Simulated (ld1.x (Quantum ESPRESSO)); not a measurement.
**A TM potential for F, from input to tests**

Aim: build the potential from the settings below, then test how well it stands in for the atom: other configurations, scattering, ghost states and the plane-wave cutoff that it needs.

Method: ld1.x (Quantum ESPRESSO) 7.5, PBE, scalar-relativistic.

**1. The atom and the settings**

Typed settings, in words:

| Quantity | Value |
| --- | --- |
| element | fluorine (F, Z = 9) |
| type | norm-conserving Troullier–Martins (Kleinman–Bylander form) |
| frozen core | [He] |
| valence charge | 7 |
| reference configuration | 2s2 2p5 |
| partial waves | 2s (bound): rc 0.85 bohr; 2p (bound): rc 1.10 bohr; 3d channel at -0.05 Ry: rc 1.10 bohr |
| local potential | all-electron potential smoothed inside 0.65 bohr (lloc = -1) |
| core correction | a·sin(br)/r model core, default radius (core density twice the valence density) |

The outer shells as boxes (Hund's rule for the drawing; the calculation is spin-unpolarised):

```
[He] core
2s [↑↓]
2p [↑↓][↑↓][↑ ]
```

**2. The generation run**

File F.in:

```
 &input
   title='F', zed=9., rel=1, dft='PBE', iswitch=3,
   config='[He] 2s2 2p5 3d-2',
   nld=3, rlderiv=1.20, eminld=-4.0, emaxld=5.0, deld=0.02
 /
 &inputp
   pseudotype=2, tm=.true., lloc=-1, rcloc=0.65,
   nlcc=.true.,
   file_pseudopw='F.UPF', file_wfcaegen='ae.wfc', file_wfcncgen='nc.wfc', file_beta='beta', file_chi='chi'
 /
3
2S  1  0   2.00   0.00  0.85  0.85  0.0
2P  2  1   5.00   0.00  1.10  1.10  0.0
3D  3  2  -2.00  -0.05  1.10  1.10  0.0
 &test
   configts(1)='2s2 2p5'
 /
```

The run is started by

```sh
$ ld1.x < F.in > F.out
```

Output in F.out (without the banner and most projector matrices):

```text
     Program LD1 v.7.5
     --------------------------- All-electron run ----------------------------

     F
     scalar relativistic calculation

     atomic number is  9.00
     dft =PBE   lsd =0 sic =0 latt =0  beta=0.20 tr2=1.0E-14
     Exchange-correlation= PBE
                           (   1   4   3   4   0   0   0)
     mesh =1105 r(mesh) =  99.76081 a.u. xmin = -7.00 dx = 0.01250
     1 Ry =  13.60569312 eV, c = 137.03599908

     n l     nl                  e(Ry)          e(Ha)          e(eV)
     1 0     1S 1( 2.00)       -48.7570       -24.3785      -663.3734
     2 0     2S 1( 2.00)        -2.1976        -1.0988       -29.8996
     2 1     2P 1( 5.00)        -0.8167        -0.4083       -11.1117

     final scf error:  6.3E-15 reached in  26 iterations

     Etot =    -199.489330 Ry,     -99.744665 Ha,   -2714.190600 eV

     Ekin =     199.322998 Ry,      99.661499 Ha,    2711.927538 eV
     Encl =    -477.724055 Ry,    -238.862027 Ha,   -6499.766885 eV
     Eh   =      99.339620 Ry,      49.669810 Ha,    1351.584389 eV
     Exc  =     -20.427893 Ry,     -10.213946 Ha,    -277.935642 eV

     normalization and overlap integrals

     s(1S/1S) =  1.000000  <r> =   0.1763  <r2> =    0.0420  r(max) =   0.1139
     s(2S/2S) =  1.000000  <r> =   1.0034  <r2> =    1.2282  r(max) =   0.7617
     s(2P/2P) =  1.000000  <r> =   1.1050  <r2> =    1.6384  r(max) =   0.7066

     ------------------------ End of All-electron run ------------------------

     --------------------- Generating NC pseudopotential ---------------------

      Generating local potential from pseudized AE potential:
      Matching radius rcloc =   0.6500

      Local pseudo, rcloc= 0.656 Estimated cut-off energy=    55.98 Ry

      Computing core charge for nlcc:

       r > 0.28 : true rho core
       r < 0.28 : rho core = a sin(br)/r    a=  19.28  b=   8.93

      Integrated core pseudo-charge :   0.93

      Wfc   2S  rcut= 0.842  Using Troullier-Martins method

      Wfc   2P  rcut= 1.108  Using Troullier-Martins method

      Wfc   3D  rcut= 1.108  Using Troullier-Martins method

     ------------------- End of pseudopotential generation -------------------

     [... the all-electron block is printed once more ...]


     Computing logarithmic derivative in   1.20207
     Computing logarithmic derivative in   1.20207
     Computing the partial wave expansion
     R is outside the sphere for l=    0 j= 0.00
     R is outside the sphere for l=    1 j= 0.00
     R is outside the sphere for l=    2 j= 0.00

     ---------------------- Testing the pseudopotential ----------------------

     F
     scalar relativistic calculation

     atomic number is  9.00   valence charge is  7.00
     dft =PBE   lsd =0 sic =0 latt =0  beta=0.20 tr2=1.0E-14
     mesh =1105 r(mesh) =  99.76081 xmin = -7.00 dx = 0.01250

     n l     nl             e AE (Ry)        e PS (Ry)    De AE-PS (Ry)
     1 0     2S   1( 2.00)       -2.19758       -2.19764        0.00006
     2 1     2P   1( 5.00)       -0.81670       -0.81671        0.00001

     eps = 1.4E-16  iter =  6

     Etot =    -199.489330 Ry,     -99.744665 Ha,   -2714.190600 eV
     Etotps =   -50.855690 Ry,     -25.427845 Ha,    -691.926917 eV

     Ekin =      34.669245 Ry,      17.334623 Ha,     471.699112 eV
     Encl =    -116.008499 Ry,     -58.004249 Ha,   -1578.376030 eV
     Ehrt =      42.206592 Ry,      21.103296 Ha,     574.249942 eV
     Ecxc =     -12.038947 Ry,      -6.019474 Ha,    -163.798223 eV
     (Ecc =      -2.688254 Ry,      -1.344127 Ha,     -36.575557 eV)
     Epseu=       0.315918 Ry,       0.157959 Ha,       4.298283 eV

     ---------------------- End of pseudopotential test ----------------------
```

It took 0.85 s on 1 thread of Neoverse-V1, shared host. (Generation and the later configuration tests together.)

All-electron and pseudo partial waves u(r) = r·R(r), from the program's wave files:

```
r (bohr)    2s AE   2s PS
   0.055  -0.3999  0.0721
   0.110  -0.4387  0.1460
   0.165  -0.3031  0.2234
   0.220  -0.0956  0.3059
   0.275   0.1284  0.3948
   0.330   0.3399  0.4903
   0.385   0.5251  0.5911
   0.440   0.6791  0.6935
   0.495   0.8009  0.7916
   0.550   0.8926  0.8784
   0.605   0.9572  0.9471
   0.660   0.9984  0.9939
   0.715   1.0201  1.0190
   0.770   1.0257  1.0256
   0.825   1.0183  1.0183
   0.880   1.0008  1.0008
   0.935   0.9756  0.9756
   0.990   0.9445  0.9445
   1.045   0.9092  0.9092
   1.100   0.8711  0.8711
   1.155   0.8312  0.8312
   1.210   0.7903  0.7903
   1.265   0.7493  0.7493
   1.320   0.7085  0.7085
   1.375   0.6684  0.6684
   1.430   0.6294  0.6294
```

**3. Transferability test**

File F.test.in:

```
 &input
   title='F', zed=9., rel=1, dft='PBE', iswitch=2,
   config='[He] 2s2 2p5 3d-2'
 /
 &test
   file_pseudo='F.UPF', nconf=8,
   configts(1)='2s2 2p5',
   configts(2)='2s2 2p4',
   configts(3)='2s2 2p3',
   configts(4)='2s2 2p2',
   configts(5)='2s1 2p6',
   configts(6)='2s2 2p5.3',
   configts(7)='2s2 2p1',
   configts(8)='2s2 2p4.5'
 /
```

The run is started by

```sh
$ ld1.x < F.test.in > F.test.out
```

F.test.out, the pseudopotential blocks:

```text
     ---------------------- Testing the pseudopotential ----------------------

     F
     scalar relativistic calculation

     atomic number is  9.00   valence charge is  7.00
     dft =PBE   lsd =0 sic =0 latt =0  beta=0.20 tr2=1.0E-14
     mesh =1105 r(mesh) =  99.76081 xmin = -7.00 dx = 0.01250

     n l     nl             e AE (Ry)        e PS (Ry)    De AE-PS (Ry)
     1 0     2S   1( 2.00)       -2.19758       -2.19764        0.00006
     2 1     2P   1( 5.00)       -0.81670       -0.81671        0.00001

     eps = 4.0E-17  iter =  6

     Etot =    -199.489330 Ry,     -99.744665 Ha,   -2714.190600 eV
     Etotps =   -50.855690 Ry,     -25.427845 Ha,    -691.926917 eV

     Ekin =      34.669245 Ry,      17.334623 Ha,     471.699113 eV
     Encl =    -116.008499 Ry,     -58.004249 Ha,   -1578.376031 eV
     Ehrt =      42.206592 Ry,      21.103296 Ha,     574.249942 eV
     Ecxc =     -12.038947 Ry,      -6.019474 Ha,    -163.798223 eV
     (Ecc =      -2.688254 Ry,      -1.344127 Ha,     -36.575557 eV)
     Epseu=       0.315918 Ry,       0.157959 Ha,       4.298283 eV

     ---------------------- End of pseudopotential test ----------------------

     ---------------------- Testing the pseudopotential ----------------------

     F
     [...]
     n l     nl             e AE (Ry)        e PS (Ry)    De AE-PS (Ry)
     1 0     2S   1( 2.00)       -3.48292       -3.48429        0.00136
     2 1     2P   1( 4.00)       -2.08065       -2.07922       -0.00144

     eps = 3.5E-15  iter =  9

     Etot =    -198.064175 Ry,     -99.032088 Ha,   -2694.800384 eV
     Etotps =   -49.430880 Ry,     -24.715440 Ha,    -672.541380 eV
     dEtot_ae =       1.425155 Ry
     dEtot_ps =       1.424811 Ry,   Delta E=       0.000344 Ry

     [...]
     ---------------------- End of pseudopotential test ----------------------

     ---------------------- Testing the pseudopotential ----------------------

     F
     [...]
     n l     nl             e AE (Ry)        e PS (Ry)    De AE-PS (Ry)
     1 0     2S   1( 2.00)       -4.99731       -4.99843        0.00112
     2 1     2P   1( 3.00)       -3.60167       -3.59275       -0.00892  !

     eps = 5.1E-15  iter =  7

     Etot =    -195.242940 Ry,     -97.621470 Ha,   -2656.415526 eV
     Etotps =   -46.613922 Ry,     -23.306961 Ha,    -634.214719 eV
     dEtot_ae =       4.246390 Ry
     dEtot_ps =       4.241768 Ry,   Delta E=       0.004621 Ry

     [...]
     ---------------------- End of pseudopotential test ----------------------

     ---------------------- Testing the pseudopotential ----------------------

     F
     [...]
     n l     nl             e AE (Ry)        e PS (Ry)    De AE-PS (Ry)
     1 0     2S   1( 2.00)       -6.70364       -6.69908       -0.00456
     2 1     2P   1( 2.00)       -5.34782       -5.31792       -0.02990  !

     eps = 4.2E-15  iter =  7

     Etot =    -190.786158 Ry,     -95.393079 Ha,   -2595.777923 eV
     Etotps =   -42.174856 Ry,     -21.087428 Ha,    -573.818142 eV
     dEtot_ae =       8.703171 Ry
     dEtot_ps =       8.680835 Ry,   Delta E=       0.022336 Ry

     [...]
     ---------------------- End of pseudopotential test ----------------------

     ---------------------- Testing the pseudopotential ----------------------

     F
     [...]
     n l     nl             e AE (Ry)        e PS (Ry)    De AE-PS (Ry)
     1 0     2S   1( 1.00)       -2.23280       -2.23132       -0.00148
     2 1     2P   1( 6.00)       -0.84819       -0.84927        0.00108

     eps = 9.0E-15  iter =  8

     Etot =    -198.106554 Ry,     -99.053277 Ha,   -2695.376983 eV
     Etotps =   -49.474177 Ry,     -24.737089 Ha,    -673.130475 eV
     dEtot_ae =       1.382775 Ry
     dEtot_ps =       1.381513 Ry,   Delta E=       0.001262 Ry

     [...]
     ---------------------- End of pseudopotential test ----------------------

     ---------------------- Testing the pseudopotential ----------------------

     F
     [...]
     n l     nl             e AE (Ry)        e PS (Ry)    De AE-PS (Ry)
     1 0     2S   1( 2.00)       -1.86725       -1.86698       -0.00027
     2 1     2P   1( 5.30)       -0.49676       -0.49678        0.00001

     eps = 4.7E-15  iter = 17

     Etot =    -199.685554 Ry,     -99.842777 Ha,   -2716.860368 eV
     Etotps =   -51.051941 Ry,     -25.525971 Ha,    -694.597044 eV
     dEtot_ae =      -0.196224 Ry
     dEtot_ps =      -0.196251 Ry,   Delta E=       0.000026 Ry

     [...]
     ---------------------- End of pseudopotential test ----------------------

     ---------------------- Testing the pseudopotential ----------------------

     F
     [...]
     n l     nl             e AE (Ry)        e PS (Ry)    De AE-PS (Ry)
     1 0     2S   1( 2.00)       -8.57765       -8.55613       -0.02152  !
     2 1     2P   1( 1.00)       -7.29740       -7.22224       -0.07516  !

     eps = 2.3E-15  iter =  9

     Etot =    -184.479831 Ry,     -92.239915 Ha,   -2509.975963 eV
     Etotps =   -35.918270 Ry,     -17.959135 Ha,    -488.692954 eV
     dEtot_ae =      15.009499 Ry
     dEtot_ps =      14.937421 Ry,   Delta E=       0.072078 Ry

     [...]
     ---------------------- End of pseudopotential test ----------------------

     ---------------------- Testing the pseudopotential ----------------------

     F
     [...]
     n l     nl             e AE (Ry)        e PS (Ry)    De AE-PS (Ry)
     1 0     2S   1( 2.00)       -2.80814       -2.80887        0.00073
     2 1     2P   1( 4.50)       -1.41356       -1.41326       -0.00030

     eps = 7.2E-15  iter = 10

     Etot =    -198.934914 Ry,     -99.467457 Ha,   -2706.647396 eV
     Etotps =   -50.301283 Ry,     -25.150641 Ha,    -684.383814 eV
     dEtot_ae =       0.554415 Ry
     dEtot_ps =       0.554408 Ry,   Delta E=       0.000007 Ry

     [...]
     ---------------------- End of pseudopotential test ----------------------
```

The tests as a table, with energies relative to 2s2 2p5.

```tsv
valence configuration	charge	ΔE all-electron (eV)	error AE − PS (meV)
2s2 2p4	+1	19.390	+4.7
2s2 2p3	+2	57.775	+63
2s2 2p2	+3	118.413	+304
2s1 2p6	0	18.814	+17
2s2 2p5.3	-0.3	-2.670	+0.4
2s2 2p1	+4	204.215	+981
2s2 2p4.5	+0.5	7.543	+0.1
```

**4. Does it scatter like the atom?**

Taken from the files of the generation run. The phase is arctan(r·u′/u) with u = r·R, unwrapped, with energies in Ry. A pole is an energy at which the radial function vanishes at the test radius. The pseudo phase is shifted by a multiple of π to meet the all-electron one at the reference energy. Levels narrower than the energy grid can be missing from the poles. The last column is the largest difference on the grid between −1 and +1 Ry.

| channel | radius (bohr) | reference (Ry) | poles AE | poles PS | window around the reference with phases within 0.05 rad (Ry) | largest difference near zero (rad) |
| --- | --- | --- | --- | --- | --- | --- |
| s | 1.20 | -2.20 | 1.37 | 1.34 | the whole range | 0.002 |
| p | 1.20 | -0.82 | 2.05 | 2.09 | the whole range | 0.002 |
| d | 1.20 | -0.05 | none | none | the whole range | 0.000 |

Phases (rad) along the scan:

```
E (Ry)    p AE    p PS    s AE    s PS
 -4.00   1.028   1.029   0.536   0.535
 -3.52   0.960   0.961   0.236   0.235
 -3.04   0.863   0.865  -0.171  -0.172
 -2.56   0.719   0.720  -0.589  -0.590
 -2.08   0.489   0.490  -0.907  -0.907
 -1.60   0.120   0.121  -1.119  -1.119
 -1.12  -0.369  -0.369  -1.260  -1.260
 -0.64  -0.807  -0.807  -1.357  -1.358
 -0.16  -1.096  -1.095  -1.429  -1.430
  0.32  -1.276  -1.275  -1.484  -1.485
  0.80  -1.394  -1.392  -1.528  -1.530
  1.28  -1.477  -1.474  -1.564  -1.566
  1.76  -1.539  -1.536  -1.595  -1.598
  2.24  -1.589  -1.585  -1.623  -1.626
  2.72  -1.630  -1.626  -1.647  -1.651
  3.20  -1.666  -1.661  -1.670  -1.674
  3.68  -1.699  -1.692  -1.692  -1.697
  4.16  -1.730  -1.722  -1.712  -1.718
  4.64  -1.760  -1.750  -1.732  -1.740
```

**5. Plane-wave convergence, by spherical Bessel functions**

This step uses the generator's waves and projectors in a separate script. Basis: spherical Bessel functions vanishing at 20 bohr, q² up to the cutoff; potential fixed at the reference.

All-electron valence levels (Ry): 2s -2.1976, 2p -0.8167. The lowest levels of each channel (Ry) by cutoff; the last column sums, over occupied levels, occupation times the distance from the level at 400 Ry. A positive value at high cutoff is not a bound level.

```
cutoff (Ry)     s #1     p #1    d #1    f #1  Σ f·Δε (mRy)
          8  -1.9608  -0.0095  0.0806  0.1213        4509.5
         15  -2.0533  -0.1213  0.0806  0.1213        3765.9
         25  -2.0618  -0.3049  0.0806  0.1213        2830.5
         35  -2.0988  -0.4853  0.0806  0.1213        1854.6
         50  -2.1563  -0.6660  0.0806  0.1213         836.1
         70  -2.1866  -0.7797  0.0806  0.1213         207.0
        100  -2.1937  -0.8152  0.0806  0.1213          15.6
        120  -2.1938  -0.8163  0.0806  0.1213           9.9
        180  -2.1967  -0.8166  0.0806  0.1213           2.5
        200  -2.1973  -0.8167  0.0806  0.1213           0.9
        260  -2.1975  -0.8167  0.0806  0.1213           0.3
        400  -2.1976  -0.8167  0.0806  0.1213           0.0
```

The sum stays within 10 mRy from 120 Ry and within 1 mRy from 200 Ry. The sum leaves out empty levels, which can need more. Ghost test: no level below the all-electron spectrum of its channel (s, p, d, f tested).

**6. Summary of results**

| quantity | value |
| --- | --- |
| cutoffs for 10 and 1 mRy, occupied levels | 120 Ry and 200 Ry |
| bound ghosts | none found |
| largest test error (AE − PS) | +981 meV, for 2s2 2p1 |
| largest phase difference near zero energy, channels read | 0.002 rad |

In words: The worst unpolarised test, 2s2 2p1, is off by 981 meV on 204.2 eV; by total energies transferability rates as poor. That test lies far up in energy; among those under 40 eV, nearer to bonding, the largest error is 17 meV. The potential is hard: the looser tolerance needs 120 Ry. The slowest occupied level is 2s: taken alone it needs 180 Ry to come within 1 mRy, against 110 Ry for 2p. The Bessel-basis test finds no level below the valence levels. Near zero energy the phases of the channels with partial waves agree within 0.002 rad.
